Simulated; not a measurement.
# CeHf3O8: one candidate of a structure search, part 2 of 2

The task: take a trial cell of CeHf3O8 to zero force and stress.

DFT PBE, scalar-relativistic, plane waves, PAW.

## 5. Final relaxation

The end of the coarse run is made exact in the group found at a tolerance of 0.06 Å and reduced to its primitive cell.

The input, input.yaml:

```yaml
crystal:
  lattice:
    - [3.6619902397, 0.0, 0.0]
    - [0.0, 3.6619902397, 0.0]
    - [0.0, 0.0, 10.4230829207]
  atoms:
    - { symbol: Ce, position: [0.5, 0.5, 0.5] }
    - { symbol: Hf, position: [0.0, 0.0, 0.7567018513] }
    - { symbol: Hf, position: [0.5, 0.5, 0.0] }
    - { symbol: Hf, position: [0.0, 0.0, 0.2432981487] }
    - { symbol: O, position: [0.5, 0.0, 0.8784631207] }
    - { symbol: O, position: [0.0, 0.5, 0.1215368793] }
    - { symbol: O, position: [0.5, 0.0, 0.3637150175] }
    - { symbol: O, position: [0.0, 0.5, 0.6362849825] }
    - { symbol: O, position: [0.5, 0.0, 0.1215368793] }
    - { symbol: O, position: [0.0, 0.5, 0.3637150175] }
    - { symbol: O, position: [0.5, 0.0, 0.6362849825] }
    - { symbol: O, position: [0.0, 0.5, 0.8784631207] }
basis:
  ecutwfc: 420
kpoints:
  mp_grid: { grid: [8, 8, 4] }
hamiltonian:
  xc: pbe
scf:
  occupations: { method: gaussian, width: 0.02 }
output:
  forces: true
  stress: true
  eigenvalues: true
relax:
  adjacent_minimum: "off"
  f_tol: 0.01
  max_steps: 80
  cell: { stress_tol: 0.05 }
```

Command:

```bash
$ dft run input.yaml --threads 1 --pin off --max-ram 2560MiB --backend cpu --events-out ev --progress --plain --runs-dir out
```

Standard output:

```text
Warning: RAYON_NUM_THREADS=1 ignored (pool sized by the plan → 1); use --threads N
Engine: dft, aarch64-unknown-linux-gnu
Pseudopotentials: kind: paw
Pseudopotential: Ce, paw, valence charge 12, recommended cutoff 420 eV (normal), Ce.paw
Pseudopotential: Hf, paw, valence charge 26, recommended cutoff 420 eV (normal), Hf.paw
Pseudopotential: O, paw, valence charge 6, recommended cutoff 420 eV (normal), O.paw
Functional definition: PBE
  parameter kappa = 0.804
  parameter beta = 0.06672455060314922
  exchange = pbe_x(kappa = kappa, mu = beta*pi^2/3)
  correlation = pbe_c(beta = beta)
Crystal: 12 atoms, lattice volume = 139.775 Å³
Basis set: ecut = 420 eV, 2739 PW (Γ), exchange–correlation on 50×50×144 points (8 copies of the dense FFT grid, shifted against one another)
Bands: 83, of which v1, the nominal top of the filled ones, is band 69 counted from 1 (68 counted from 0)
Symmetry: 16 space group operations
Space group: P4/mmm (ITA 123), of the structure as read, at distance tolerance 5.2e-5 Å
k-points: 45 of 256
Non-local potential: Ce, projectors of the file, l = 0: 3, l = 1: 2, l = 2: 2, l = 3: 3
Non-local potential: Hf, projectors of the file, l = 0: 3, l = 1: 2, l = 2: 2, l = 3: 3
Non-local potential: O, projectors of the file, l = 0: 2, l = 1: 2, l = 2: 1
PAW form: soft (Blöchl's): semilocal exchange-correlation on the pseudo side does not see the compensation charge
PAW one-centre angular grid: Ce, 590 points (default); XC on 64 Gauss nodes
PAW one-centre angular grid: Hf, 590 points (default); XC on 64 Gauss nodes
PAW one-centre angular grid: O, 110 points (default); XC on 64 Gauss nodes
Initial density: superposition of atomic densities (neutral atoms: chi_scale 0, normalization atom), corrected by the library's trained network
Initial wavefunctions: pseudopotential atomic-orbital guess
Functional: x = pbe(κ = 0.804, μ = 0.2195149727645171), c = pbe(β = 0.06672455060314922)
SCF iter   1: F=—  HF=-58299.635675 eV  |F-HF|=—  |Δ(HF+E_count)|=         —  Δρ=6.21e-3  dr2=9.53e-2  ethr=1.77e-3  ⟨swp⟩=5.5  Hψ=11839  notcnv=0  defer=3
preconditioner: auto → Resta (q_TF=auto, 2.722 Å⁻¹)  ε∞=6.6  [insulator: Δε(μ)=2.023 eV  Ē_g=15.314 eV  σ=0.020 eV  W_gap=1.00  n_scr=56 (ndim 8)  ℏωp=36.1 eV  f_vac=0.061  D(μ)=0.00/eV (n_scr^D=0)  ε∞_Penn≈6.6]
SCF iter   2: F=—  HF=-58299.631157 eV  |F-HF|=—  |Δ(HF+E_count)|=   4.52e-3  Δρ=5.85e-3  dr2=5.49e-2  ethr=6.90e-5  ⟨swp⟩=3.0  Hψ=7919  notcnv=0  defer=316
SCF iter   3: F=—  HF=-58299.626658 eV  |F-HF|=—  |Δ(HF+E_count)|=   4.50e-3  Δρ=2.16e-3  dr2=1.18e-2  ethr=3.98e-5  ⟨swp⟩=3.0  Hψ=6206  notcnv=0  defer=316
SCF iter   4: F=—  HF=-58299.626348 eV  |F-HF|=—  |Δ(HF+E_count)|=   3.10e-4  Δρ=9.48e-4  dr2=2.69e-3  ethr=8.58e-6  ⟨swp⟩=2.0  Hψ=4614  notcnv=0  defer=316
SCF iter   5: F=—  HF=-58299.626172 eV  |F-HF|=—  |Δ(HF+E_count)|=   1.76e-4  Δρ=3.29e-4  dr2=2.69e-4  ethr=1.95e-6  ⟨swp⟩=2.0  Hψ=4840  notcnv=0  defer=316
SCF iter   6: F=—  HF=-58299.626255 eV  |F-HF|=—  |Δ(HF+E_count)|=   8.37e-5  Δρ=2.34e-4  dr2=8.27e-5  ethr=1.95e-7  ⟨swp⟩=2.0  Hψ=6272  notcnv=0  defer=316
SCF iter   7: F=—  HF=-58299.626251 eV  |F-HF|=—  |Δ(HF+E_count)|=   4.49e-6  Δρ=9.43e-5  dr2=1.39e-5  ethr=5.99e-8  ⟨swp⟩=2.0  Hψ=6184  notcnv=0  defer=316
SCF iter   8: F=—  HF=-58299.626256 eV  |F-HF|=—  |Δ(HF+E_count)|=   4.89e-6  Δρ=3.10e-5  dr2=1.58e-6  ethr=1.01e-8  ⟨swp⟩=2.0  Hψ=5486  notcnv=0  defer=316
SCF iter   9: F=—  HF=-58299.626257 eV  |F-HF|=—  |Δ(HF+E_count)|=   1.45e-6  Δρ=1.11e-5  dr2=2.49e-7  ethr=1.14e-9  ⟨swp⟩=2.0  Hψ=6060  notcnv=0  defer=316
SCF iter  10: F=-58299.626257 eV  HF=-58299.626257 eV  |F-HF|=6.04e-10  |Δ(HF+E_count)|=   9.57e-8  Δρ=3.52e-6  dr2=1.59e-8  ethr=7.25e-11  ⟨swp⟩=9.7  Hψ=16427  notcnv=0
SCF 1 converged in 10 iterations: F = -58299.626257 eV  dr2 = 1.59e-8
relax step   1: F+E_penalty+E_count = -58299.62625721 eV  Δ(F+E_penalty+E_count) = +0.000e0 eV  max|allowed force component| = 4.558e-3 eV/Å  Δτ_max = 0.0000 Å  P = -0.047 GPa  Ω = 139.775 Å³  (10 SCF iters, dr2 threshold 1.00e-7 eV, accepted)
Crystal: 12 atoms, lattice volume = 139.741 Å³
Initial density: handed on by an earlier stage of this run
Initial wavefunctions: those handed on with the density
iter 1 solved again at ethr=3.53e-9 eV; its pass at ethr=3.10e-3 eV (dr2=4.86e-6 eV) is discarded
SCF iter   1: F=—  HF=-58299.626432 eV  |F-HF|=—  |Δ(HF+E_count)|=         —  Δρ=8.52e-5  dr2=4.46e-6  ethr=3.53e-9  ⟨swp⟩=2.4  Hψ=15218  notcnv=0
preconditioner: auto → Resta (q_TF=auto, 2.723 Å⁻¹)  ε∞=6.6  [insulator: Δε(μ)=1.753 eV  Ē_g=15.196 eV  σ=0.020 eV  W_gap=1.00  n_scr=56 (ndim 8)  ℏωp=36.1 eV  f_vac=0.063  D(μ)=0.00/eV (n_scr^D=0)  ε∞_Penn≈6.6]
SCF iter   2: F=—  HF=-58299.626420 eV  |F-HF|=—  |Δ(HF+E_count)|=   1.20e-5  Δρ=4.44e-5  dr2=1.62e-6  ethr=3.23e-9  ⟨swp⟩=2.0  Hψ=6164  notcnv=0
SCF iter   3: F=—  HF=-58299.626420 eV  |F-HF|=—  |Δ(HF+E_count)|=   4.42e-8  Δρ=3.31e-5  dr2=1.63e-6  ethr=1.18e-9  ⟨swp⟩=2.0  Hψ=5826  notcnv=0
SCF iter   4: F=—  HF=-58299.626420 eV  |F-HF|=—  |Δ(HF+E_count)|=   1.48e-7  Δρ=9.45e-6  dr2=1.72e-7  ethr=1.18e-9  ⟨swp⟩=2.0  Hψ=5309  notcnv=0
SCF iter   5: F=—  HF=-58299.626420 eV  |F-HF|=—  |Δ(HF+E_count)|=   4.25e-9  Δρ=3.45e-6  dr2=2.69e-8  ethr=1.25e-10  ⟨swp⟩=2.2  Hψ=5212  notcnv=0
SCF iter   6: F=-58299.626420 eV  HF=-58299.626420 eV  |F-HF|=1.41e-9  |Δ(HF+E_count)|=   1.12e-8  Δρ=1.44e-6  dr2=2.64e-9  ethr=1.00e-11  ⟨swp⟩=4.2  Hψ=13210  notcnv=0
SCF 2 converged in 6 iterations: F = -58299.626420 eV  dr2 = 2.64e-9
relax step   2: F+E_penalty+E_count = -58299.62642035 eV  Δ(F+E_penalty+E_count) = -1.631e-4 eV  max|allowed force component| = 4.045e-3 eV/Å  Δτ_max = 0.0005 Å  P = +0.011 GPa  Ω = 139.741 Å³  energy of the carried Pulay correction = +1.655e-4 eV  (6 SCF iters, dr2 threshold 1.38e-8 eV, rejected (line search))
Crystal: 12 atoms, lattice volume = 139.748 Å³
iter 1 solved again at ethr=6.73e-10 eV; its pass at ethr=3.10e-3 eV (dr2=9.28e-7 eV) is discarded
SCF iter   1: F=—  HF=-58299.626408 eV  |F-HF|=—  |Δ(HF+E_count)|=         —  Δρ=4.02e-5  dr2=9.32e-7  ethr=6.73e-10  ⟨swp⟩=3.0  Hψ=16641  notcnv=0
preconditioner: auto → Resta (q_TF=auto, 2.723 Å⁻¹)  ε∞=6.6  [insulator: Δε(μ)=1.752 eV  Ē_g=15.196 eV  σ=0.020 eV  W_gap=1.00  n_scr=56 (ndim 8)  ℏωp=36.1 eV  f_vac=0.063  D(μ)=0.00/eV (n_scr^D=0)  ε∞_Penn≈6.6]
SCF iter   2: F=—  HF=-58299.626398 eV  |F-HF|=—  |Δ(HF+E_count)|=   1.05e-5  Δρ=2.17e-5  dr2=2.96e-7  ethr=6.73e-10  ⟨swp⟩=2.0  Hψ=6563  notcnv=0
SCF iter   3: F=—  HF=-58299.626398 eV  |F-HF|=—  |Δ(HF+E_count)|=   3.79e-8  Δρ=1.51e-5  dr2=4.18e-7  ethr=2.14e-10  ⟨swp⟩=2.0  Hψ=6702  notcnv=0
SCF iter   4: F=—  HF=-58299.626398 eV  |F-HF|=—  |Δ(HF+E_count)|=   4.02e-8  Δρ=4.19e-6  dr2=3.28e-8  ethr=2.14e-10  ⟨swp⟩=2.0  Hψ=5779  notcnv=0
SCF iter   5: F=—  HF=-58299.626398 eV  |F-HF|=—  |Δ(HF+E_count)|=  8.73e-10  Δρ=1.48e-6  dr2=4.84e-9  ethr=2.38e-11  ⟨swp⟩=2.2  Hψ=4585  notcnv=0
SCF iter   6: F=—  HF=-58299.626398 eV  |F-HF|=—  |Δ(HF+E_count)|=  9.02e-10  Δρ=6.09e-7  dr2=5.17e-10  ethr=3.51e-12  ⟨swp⟩=2.0  Hψ=6829  notcnv=0
SCF iter   7: F=-58299.626398 eV  HF=-58299.626398 eV  |F-HF|=4.37e-11  |Δ(HF+E_count)|=  4.37e-11  Δρ=2.64e-7  dr2=6.76e-11  ethr=1.00e-12  ⟨swp⟩=5.0  Hψ=14916  notcnv=0
SCF 3 converged in 7 iterations: F = -58299.626398 eV  dr2 = 6.76e-11
relax step   3: F+E_penalty+E_count = -58299.62639759 eV  Δ(F+E_penalty+E_count) = -1.404e-4 eV  max|allowed force component| = 2.953e-4 eV/Å  Δτ_max = 0.0003 Å  P = -0.001 GPa  Ω = 139.748 Å³  energy of the carried Pulay correction = +1.323e-4 eV  (7 SCF iters, accepted)
Initial wavefunctions: pseudopotential atomic-orbital guess (no wavefunctions were taken with the density)
iter 1 solved again at ethr=4.87e-8 eV; its pass at ethr=3.10e-3 eV (dr2=6.71e-5 eV) is discarded
SCF iter   1: F=—  HF=-58299.626322 eV  |F-HF|=—  |Δ(HF+E_count)|=         —  Δρ=3.62e-6  dr2=6.18e-9  ethr=4.87e-8  ⟨swp⟩=4.0  Hψ=24832  notcnv=0
eigensolver tolerance schedule: the retry pair's looser diagonalisation over-reported the residual by 10862.91 of it (diagonalisation noise at 0.21 of the residual, at the tolerance the schedule requests for it); recorded, not acted on — ethr = c·dr2/N_el stays at c = 1.0e-1
SCF iter   2: F=—  HF=-58299.626302 eV  |F-HF|=—  |Δ(HF+E_count)|=   2.00e-5  Δρ=1.75e-6  dr2=1.70e-9  ethr=4.48e-12  ⟨swp⟩=3.9  Hψ=11100  notcnv=0
SCF iter   3: F=—  HF=-58299.626302 eV  |F-HF|=—  |Δ(HF+E_count)|=  8.29e-10  Δρ=1.17e-6  dr2=6.09e-10  ethr=1.23e-12  ⟨swp⟩=2.0  Hψ=6246  notcnv=0
SCF iter   4: F=—  HF=-58299.626302 eV  |F-HF|=—  |Δ(HF+E_count)|=  6.26e-10  Δρ=7.62e-7  dr2=4.45e-10  ethr=1.00e-12  ⟨swp⟩=1.0  Hψ=3735  notcnv=0
SCF iter   5: F=-58299.626302 eV  HF=-58299.626302 eV  |F-HF|=2.18e-11  |Δ(HF+E_count)|=  3.57e-10  Δρ=2.23e-7  dr2=4.81e-11  ethr=1.00e-12  ⟨swp⟩=3.1  Hψ=13900  notcnv=0
SCF 4 converged in 5 iterations: F = -58299.626302 eV  dr2 = 4.81e-11
relax step   4: F+E_penalty+E_count = -58299.62630189 eV  Δ(F+E_penalty+E_count) = +9.570e-5 eV  max|allowed force component| = 3.050e-4 eV/Å  Δτ_max = 0.0000 Å  P = -0.003 GPa  Ω = 139.748 Å³  stress off target by 5.17e-3 GPa  SCF on the basis re-selected at this cell (its energy is not comparable with the rows above)  (5 SCF iters)
basis re-selected at this cell: Δ(F+E_penalty+E_count) = +9.570e-5 eV, ΔP = -0.001 GPa vs the last step (what re-selecting the basis moved, of the pressure what is left beyond the Pulay correction that the steps carried, after the strain that the cell walked since its last selection, with what the two solves' SCF thresholds leave and, on support functions, any second-order correction that the steps lacked; it is no measure of the basis error at this ecutwfc). This SCF's stress stands 5.17e-3 GPa from its target on what of the cell is left free (relax.cell.stress_tol is 5.00e-2 GPa) and its largest allowed force component is 3.05e-4 eV/Å (relax.f_tol is 1.00e-2 eV/Å): within both
SCF converged after 5 iterations
Free energy (F): -58299.626302 eV
Harris-Foulkes:  -58299.626302 eV  (|F-HF|=2.18e-11)
Internal energy: -58299.626302 eV  (E = F + TS)
E sigma→0 (E₀):  -58299.626302 eV
Fermi energy:    15.267836 eV
--- Per-component energies (eV) ---
  E_band       = 74.153060
  E_kinetic    = 3049.713975
  E_local      = -21213.953219  (includes V_loc(G=0)·N_el)
  E_nonlocal   = -3411.582664
  E_hartree    = 9709.480207
  E_xc         = -1722.122980
  E_vxc        = -1810.750491  (∫ρ·V_xc dr)
  E_paw        = -27511.724195  (= ΣΔE_a)
  E_vpaw       = 4041.745156  (= ΣTr[D̂ρ^β])
  E_aug_tail   = 0.019806  (compensation charges beyond the density's cutoff)
  E_ewald      = -17199.457233
  E_smearing   = -0.000000  (= −TS)
  E_closure    = -0.000000  (closes the sum)
  Σ components = -58299.626302   (vs F -58299.626302, Δ=0.00e0)
--- Forces (eV/Å), atoms counted from 1 ---
  atom   1  Ce    -0.00000000     0.00000000     0.00000000
  atom   2  Hf    -0.00000000     0.00000000    -0.00023011
  atom   3  Hf     0.00000000    -0.00000000     0.00000000
  atom   4  Hf     0.00000000     0.00000000     0.00023011
  atom   5  O      0.00000000     0.00000000    -0.00003357
  atom   6  O      0.00000000     0.00000000     0.00003357
  atom   7  O      0.00000000     0.00000000     0.00030505
  atom   8  O      0.00000000    -0.00000000    -0.00030505
  atom   9  O     -0.00000000     0.00000000     0.00003357
  atom  10  O     -0.00000000     0.00000000     0.00030505
  atom  11  O     -0.00000000    -0.00000000    -0.00030505
  atom  12  O     -0.00000000    -0.00000000    -0.00003357
  max |Σ_I F_I| component: 1.66e-17 eV/Å
--- Stress (GPa, compression-positive) ---
       -0.001477      -0.000000       0.000000
       -0.000000      -0.001477       0.000000
        0.000000       0.000000      -0.005166
  P = ⅓ Tr σ = -0.0027 GPa (-0.027 kbar)
--- Band table (eV; the first three rows and the last of 45) ---
  k-point 0: bands = ["-46.6946", "-46.6921", "-46.6806", "-18.3269", "-15.5584", "-15.4309", "-15.3002", "-15.3002", "-15.2893", "-15.2645", "-15.2645", "-15.2224", "-15.2224", "-4.6395", "-3.7685", "-2.5765", "-2.4841", "-2.3736", "-1.9940", "-1.8286", "-1.3652", "-0.9193", "-0.9193", "1.3670", "3.4002", "3.4002", "3.4023", "3.4049", "3.4049", "3.4110", "3.4158", "3.4158", "3.4320", "3.4372", "3.4372", "3.4374", "3.4377", "3.4377", "3.4512", "3.4522", "3.4522", "3.4527", "3.4581", "3.5025", "3.6009", "8.6511", "9.4641", "9.4641", "9.4858", "10.1685", "10.1685", "10.1738", "10.1738", "10.5570", "11.2241", "11.2254", "11.4837", "11.4837", "11.7853", "13.0544", "13.0544", "13.6546", "13.6546", "13.7553", "13.7553", "13.7757", "13.8352", "13.8352", "14.1731", "16.2358", "16.3769", "16.3769", "16.6702", "16.8464", "16.8464", "17.0274", "18.3217", "18.3892", "18.5636", "18.8761", "18.9721", "19.2701", "19.4750"]
  k-point 1: bands = ["-46.6946", "-46.6921", "-46.6806", "-18.3269", "-15.5561", "-15.4355", "-15.3002", "-15.3002", "-15.2871", "-15.2645", "-15.2645", "-15.2223", "-15.2223", "-4.6655", "-3.6433", "-2.9131", "-2.3467", "-2.2396", "-2.0977", "-1.7164", "-1.4008", "-0.9193", "-0.9193", "1.3580", "3.3999", "3.4002", "3.4002", "3.4049", "3.4049", "3.4157", "3.4157", "3.4163", "3.4320", "3.4368", "3.4368", "3.4374", "3.4384", "3.4384", "3.4497", "3.4520", "3.4520", "3.4527", "3.4540", "3.5066", "3.5977", "8.7737", "9.5082", "9.5082", "9.6217", "9.8746", "9.8746", "10.0465", "10.5220", "10.5220", "10.6868", "11.3354", "11.3354", "11.8305", "12.3689", "13.1787", "13.1787", "13.5190", "13.6226", "13.6226", "13.6956", "13.6956", "13.8521", "13.8521", "13.9819", "16.2357", "16.3777", "16.3777", "16.6319", "16.8454", "16.8454", "16.9954", "18.3802", "18.4101", "18.6416", "18.7879", "18.9117", "19.3329", "19.5230"]
  k-point 2: bands = ["-46.6946", "-46.6921", "-46.6806", "-18.3269", "-15.5537", "-15.4401", "-15.3001", "-15.3001", "-15.2849", "-15.2646", "-15.2646", "-15.2223", "-15.2223", "-4.6888", "-3.4096", "-3.2240", "-2.3000", "-2.1881", "-2.1319", "-1.6151", "-1.4588", "-0.9193", "-0.9193", "1.3489", "3.3984", "3.4002", "3.4002", "3.4050", "3.4050", "3.4155", "3.4155", "3.4216", "3.4320", "3.4366", "3.4366", "3.4374", "3.4389", "3.4389", "3.4483", "3.4489", "3.4518", "3.4518", "3.4527", "3.5107", "3.5943", "8.9656", "9.6090", "9.6090", "9.6516", "9.6877", "9.6877", "9.9007", "10.2035", "10.7895", "10.7895", "11.1099", "11.1099", "12.4354", "12.8643", "13.0812", "13.4119", "13.4119", "13.4372", "13.4372", "13.6787", "13.6876", "13.6876", "13.8567", "13.8567", "16.2356", "16.3784", "16.3784", "16.5993", "16.8444", "16.8444", "16.9657", "18.4347", "18.4829", "18.6325", "18.7394", "18.8542", "19.3888", "19.5646"]
  k-point 44: bands = ["-46.6853", "-46.6853", "-46.6764", "-18.1045", "-15.5519", "-15.5519", "-15.4554", "-15.4554", "-15.3491", "-15.3486", "-15.3465", "-15.3465", "-15.3257", "-4.1943", "-4.1943", "-2.3883", "-2.3883", "-2.2390", "-2.2390", "-2.1292", "-2.1292", "-1.2885", "0.9878", "0.9878", "3.4062", "3.4078", "3.4156", "3.4169", "3.4170", "3.4214", "3.4214", "3.4225", "3.4225", "3.4237", "3.4282", "3.4292", "3.4292", "3.4298", "3.4314", "3.4351", "3.4351", "3.4517", "3.4517", "3.4639", "3.4639", "8.5633", "8.7452", "8.7531", "9.4878", "10.3627", "10.7297", "11.0648", "11.2878", "11.2878", "12.1450", "12.1450", "12.1462", "12.5109", "12.5109", "12.8685", "12.8947", "12.9470", "13.2058", "13.2058", "13.5410", "13.6465", "14.2772", "14.3456", "14.3768", "16.2225", "16.2324", "16.2324", "16.4154", "16.4154", "16.4980", "17.3122", "18.4805", "18.6137", "18.8072", "19.3284", "19.7244", "19.8870", "19.9906"]
--- Relaxed structure (3 steps of the walk, 2 accepted, 1 SCFs on fresh bases) ---
  F+E_penalty+E_count = -58299.62630189 eV   max|allowed force component| = 3.050e-4 eV/Å   (the final SCF, on the basis selected at the relaxed cell)
  cell:  # Å, volume = 139.7481 Å³
    - [3.6618424424110483, -4.246823095612331e-36, -1.3589833905959459e-34]
    - [-4.246823095612331e-36, 3.6618424424110483, -4.246823095612331e-36]
    - [-3.8680596180933565e-34, -1.208768630654174e-35, 10.421892247524681]
  atoms:
    - { symbol: Ce, position: [0.5, 0.5, 0.49999999999999994] }
    - { symbol: Hf, position: [-3.0088284404084698e-36, 1.4979942448690795e-36, 0.7567241838333593] }
    - { symbol: Hf, position: [0.5, 0.5, 1.0835347579964231e-22] }
    - { symbol: Hf, position: [2.7819893118996685e-37, 1.4979942448690797e-36, 0.2432758161666405] }
    - { symbol: O, position: [0.5, -5.076060498327795e-36, 0.8784715261426806] }
    - { symbol: O, position: [8.495767360186064e-36, 0.5, 0.12152847385731902] }
    - { symbol: O, position: [0.5, -1.7890331267293585e-36, 0.3636839168244813] }
    - { symbol: O, position: [1.099955774089568e-36, 0.5, 0.6363160831755185] }
    - { symbol: O, position: [0.5, -5.0760604983277954e-36, 0.12152847385731902] }
    - { symbol: O, position: [-2.3925108082337662e-36, 0.5, 0.3636839168244813] }
    - { symbol: O, position: [0.5, -3.4325468125285764e-36, 0.6363160831755185] }
    - { symbol: O, position: [-3.0088284404084698e-36, 0.5, 0.8784715261426806] }
```

Wall time 2.6 min (1 thread of Arm Neoverse V2, shared host); peak memory 0.67 GiB.

The steps of the relaxation:

```
step  energy from step 1 (eV/cell)  largest force component (eV/Å)  pressure (GPa)  volume (Å³)
   1                        0.0000                          0.0046           -0.05       139.78
   2                       -0.0002                          0.0040            0.01       139.74
   3                       -0.0001                          0.0003            0.00       139.75
   4                        0.0000                          0.0003            0.00       139.75
```

Step 1 is the start. Step 4 repeats the geometry before it on a plane-wave basis chosen anew for that cell, so its energy need not be comparable with the rows above. Step 2 was tried and not accepted.

|  | before | after | change |
| --- | --- | --- | --- |
| a (Å) | 3.662 | 3.662 | 0.0 % |
| b (Å) | 3.662 | 3.662 | 0.0 % |
| c (Å) | 10.423 | 10.422 | 0.0 % |
| volume (Å³/atom) | 11.65 | 11.65 | 0.0 % |
| shortest distance (Å) | 2.220 | 2.220 | 0.0 % |
| space group (0.01 Å) | P4/mmm | P4/mmm | same |

The run keeps the 16 symmetry operations of the start, so it could not have lowered the symmetry.

## 6. A further run, with the input changed

The input, input.yaml:

```yaml
crystal:
  lattice:
    - [3.6618424424, 0.0, 0.0]
    - [0.0, 3.6618424424, 0.0]
    - [0.0, 0.0, 10.4218922475]
  atoms:
    - { symbol: Ce, position: [0.5, 0.5, 0.5] }
    - { symbol: Hf, position: [0.0, 0.0, 0.7567241838] }
    - { symbol: Hf, position: [0.5, 0.5, 0.0] }
    - { symbol: Hf, position: [0.0, 0.0, 0.2432758162] }
    - { symbol: O, position: [0.5, 0.0, 0.8784715261] }
    - { symbol: O, position: [0.0, 0.5, 0.1215284739] }
    - { symbol: O, position: [0.5, 0.0, 0.3636839168] }
    - { symbol: O, position: [0.0, 0.5, 0.6363160832] }
    - { symbol: O, position: [0.5, 0.0, 0.1215284739] }
    - { symbol: O, position: [0.0, 0.5, 0.3636839168] }
    - { symbol: O, position: [0.5, 0.0, 0.6363160832] }
    - { symbol: O, position: [0.0, 0.5, 0.8784715261] }
basis:
  ecutwfc: 420
kpoints:
  mp_grid: { grid: [8, 8, 4] }
hamiltonian:
  xc: pbe
scf:
  occupations: { method: gaussian, width: 0.02 }
  mixing: { algorithm: anderson, beta: 1.5, ndim: 1, preconditioner: none }
  max_iter: 100
output:
  forces: true
  eigenvalues: true
  stress: true
```

Command:

```bash
$ dft run input.yaml --threads 1 --pin off --max-ram 2560MiB --backend cpu --events-out ev --progress --plain --runs-dir out
```

Standard output:

```text
Error: invalid value for `scf.mixing.beta`: must be finite and in (0, 1]; got 1.5
```

It took 0.02 s on 1 thread of Arm Neoverse V2, shared host; peak memory 0.031 GiB.

## 7. Reading the log

The run ended at the input check. Its message: «invalid value for `scf.mixing.beta`: must be finite and in (0, 1]; got 1.5»

The suspect setting: scf.mixing.beta is 1.5. The number typed is not permitted for that setting.

The cure: delete scf.mixing.beta (the default then holds).

## 8. Results

What follows sums up all 2 parts. Changes of volume or cell count from the first structure of part 1.

| quantity | value |
| --- | --- |
| symmetry at the end (tolerance 0.02 Å) | space group P4/mmm (No. 123) |
| conventional cell | a = 3.662 Å, b = 3.662 Å, c = 10.422 Å, α = 90.00°, β = 90.00°, γ = 90.00° |
| volume | 11.65 Å³/atom |
| gap on the mesh | 1.75 eV |

What this shows: The space group P4/mmm (No. 123) is kept, and the volume per atom shrinks by 13.8 % from the first guess. No finished test with a distortion of lower symmetry is shown, so the end may be a saddle point. These runs have no spin-orbit coupling; with Ce, Hf it would split and shift bands. Where the f shell of Ce or Yb is open, it has no Hubbard U here, which places its levels poorly.
